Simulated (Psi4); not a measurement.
# CH2I (SMILES [CH2]I): an attempt with Psi4

Aim: energy and one-electron properties of CH2I.

The results are computed with Psi4 1.11.

### 1 Starting point

The species is CH2I (4 atoms), meant as a doublet with charge 0. As SMILES, `[CH2]I`. The shape is that of a PBE0-D4/def2-TZVP optimisation.

Bond lengths: C1–I2 2.029 Å, C1–H3 1.079 Å, C1–H4 1.079 Å. Angles: I2–C1–H3 118.4°, I2–C1–H4 118.4°, H3–C1–H4 123.2°.

### 2 The job

Input file job.dat:

```
memory 1600 mb

molecule geom {
  0 2
  C     -0.070900    -0.169000    -0.184000
  I      0.615100     1.076500     1.262900
  H     -0.769400     0.220900    -0.907400
  H      0.280600    -1.188700    -0.191800
  symmetry c1
}

set {
  basis STO-3G
  reference rhf
  scf_type cd
  pcm true
}

pcm = {
  Units = Angstrom
  Medium {
    SolverType = CPCM
    Solvent = Toluene
  }
  Cavity {
    Type = GePol
    RadiiSet = Bondi
    Scaling = True
    Area = 0.5
    Mode = Implicit
  }
}

result, w = energy('hf-d3bj2b', return_wfn=True)
oeprop(w, 'WIBERG_LOWDIN_INDICES', 'MBIS_CHARGES', title='HF-D3BJ2B')
```

The run is started by

```bash
$ psi4 -n 1 job.dat job.out
```

job.out:

```text
Psi4 1.11 release

  PCM or DDX continuum solvation does not make use of molecular symmetry: further calculations in C1 point group.

   => Loading Basis Set <=

    Name: STO-3G
    Role: ORBITAL
    Keyword: BASIS

   => HF-D3(BJ): Empirical Dispersion <=

        s6 =       1.000000
        s8 =       0.917100
        a1 =       0.338500
        a2 =       2.883000

         ---------------------------------------------------------
                                   SCF
                              RHF Reference
                        1 Threads,   1525 MiB Core
         ---------------------------------------------------------

  ==> Geometry <==

    Molecular point group: c1
    Full point group: C1

    Geometry (in Angstrom), charge = 0, multiplicity = 2:

       Center              X                  Y                   Z               Mass
    ------------   -----------------  -----------------  -----------------  -----------------
         C           -0.615290075175    -1.117120744374    -1.297764692360    12.000000000000
         I            0.070709924825     0.128379255626     0.149135307640   126.904471900000
         H           -1.313790075175    -0.727220744374    -2.021164692360     1.007825032230
         H           -0.263790075175    -2.136820744374    -1.305564692360     1.007825032230

  Running in c1 symmetry.

  Rotational constants: A =      9.28862  B =      0.29973  C =      0.29036 [cm^-1]
  Rotational constants: A = 278465.84021  B =   8985.82180  C =   8704.92244 [MHz]
  Nuclear repulsion =  109.794923665629554

  Charge       = 0
  Multiplicity = 2
  Electrons    = 61
  Nalpha       = 31
  Nbeta        = 30

  ==> Algorithm <==

  SCF Algorithm Type is CD.
  DIIS enabled.
  MOM disabled.
  Fractional occupation disabled.
  Guess Type is SAD.
  Energy threshold   = 1.00e-06
  Density threshold  = 1.00e-06
  Integral threshold = 1.00e-12

  ==> Primary Basis <==

  Basis Set: STO-3G
    Blend: STO-3G
    Number of shells: 16
    Number of basis functions: 34
    Number of Cartesian functions: 36
    Spherical Harmonics?: true
    Max angular momentum: 2

RuntimeError:
Fatal Error: RHF: RHF reference is only for singlets.

Printing out the relevant lines from the Psithon --> Python processed input file:
    core.set_global_option("PCM", "true")
    parsedFile = os.path.join(os.getcwd(), '@pcmsolver.12230.d2eb9350')
    with open(parsedFile, 'w') as tmp:
        tmp.write('\n'.join(['SECT toplevel 4 False', 'TAG F KW 2', 'STR UNITS 1 True', 'ANGSTROM', 'INT CODATA 1 False', '2010', 'SECT MEDIUM 1 True', 'TAG F KW 8', 'STR SOLVERTYPE 1 True', 'CPCM', 'STR SOLVENT 1 True', 'TOLUENE', 'BOOL NONEQUILIBRIUM 1 False', 'False', 'BOOL MATRIXSYMM 1 False', 'True', 'DBL CORRECTION 1 False', '0.0', 'STR DIAGONALINTEGRATOR 1 False', 'COLLOCATION', 'DBL DIAGONALSCALING 1 False', '1.07', 'DBL PROBERADIUS 1 False', '1.8897261245650618', 'SECT GREEN 1 False', 'TAG F KW 13', 'STR TYPE 1 False', 'VACUUM', 'STR DER 1 False', 'DERIVATIVE', 'DBL EPS 1 False', '1.0', 'DBL EPSDYN 1 False', '1.0', 'STR PROFILE 1 False', 'LOG', 'DBL EPS1 1 False', '1.0', 'DBL EPSDYN1 1 False', '1.0', 'DBL EPS2 1 False', '1.0', 'DBL EPSDYN2 1 False', '1.0', 'DBL CENTER 1 False', '188.9726124565062', 'DBL WIDTH 1 False', '9.44863062282531', 'DBL_ARRAY INTERFACEORIGIN 3 False', '0.0', '0.0', '0.0', 'INT MAXL 1 False', '50', 'SECT GREEN 0 False', 'TAG F KW 13', 'STR TYPE 1 False', 'VACUUM', 'STR DER 1 False', 'DERIVATIVE', 'DBL EPS 1 False', '1.0', 'DBL EPSDYN 1 False', '1.0', 'STR PROFILE 1 False', 'LOG', 'DBL EPS1 1 False', '1.0', 'DBL EPSDYN1 1 False', '1.0', 'DBL EPS2 1 False', '1.0', 'DBL EPSDYN2 1 False', '1.0', 'DBL CENTER 1 False', '188.9726124565062', 'DBL WIDTH 1 False', '9.44863062282531', 'DBL_ARRAY INTERFACEORIGIN 3 False', '0.0', '0.0', '0.0', 'INT MAXL 1 False', '50', 'SECT CAVITY 0 True', 'TAG F KW 10', 'STR TYPE 1 True', 'GEPOL', 'STR RADIISET 1 True', 'BONDI', 'BOOL SCALING 1 True', 'True', 'DBL AREA 1 True', '1.7855324129318437', 'STR MODE 1 True', 'IMPLICIT', 'STR NPZFILE 1 False', '', 'DBL MINRADIUS 1 False', '100.0', 'INT_ARRAY ATOMS 0 False', 'DBL_ARRAY RADII 0 False', 'DBL_ARRAY SPHERES 0 False', 'SECT MOLECULE 0 False', 'TAG F KW 2', 'DBL_ARRAY GEOMETRY 0 False', 'BOOL MEP 1 False', 'True', 'SECT CHARGEDISTRIBUTION 0 False', 'TAG F KW 2', 'DBL_ARRAY MONOPOLES 0 False', 'DBL_ARRAY DIPOLES 0 False']))
    core.set_local_option('PCM', 'PCMSOLVER_PARSED_FNAME', '@pcmsolver.12230.d2eb9350')
--> result, w = energy('hf-d3bj2b', return_wfn=True)
    oeprop(w, 'WIBERG_LOWDIN_INDICES', 'MBIS_CHARGES', title='HF-D3BJ2B')

!----------------------------------------------------------------------------------!
!                                                                                  !
! Fatal Error: RHF: RHF reference is only for singlets.                            !
!                                                                                  !
!----------------------------------------------------------------------------------!

    Psi4 run time: 0:00:00.13
```

Wall time 1.7 s (1 thread of Intel Xeon 6975P-C (Granite Rapids), shared host); peak memory 0.14 GiB.

### 3 What went wrong

The program broke off before the end.

The telling line is `Fatal Error: RHF: RHF reference is only for singlets.`. To mend it: reference UHF in place of RHF.
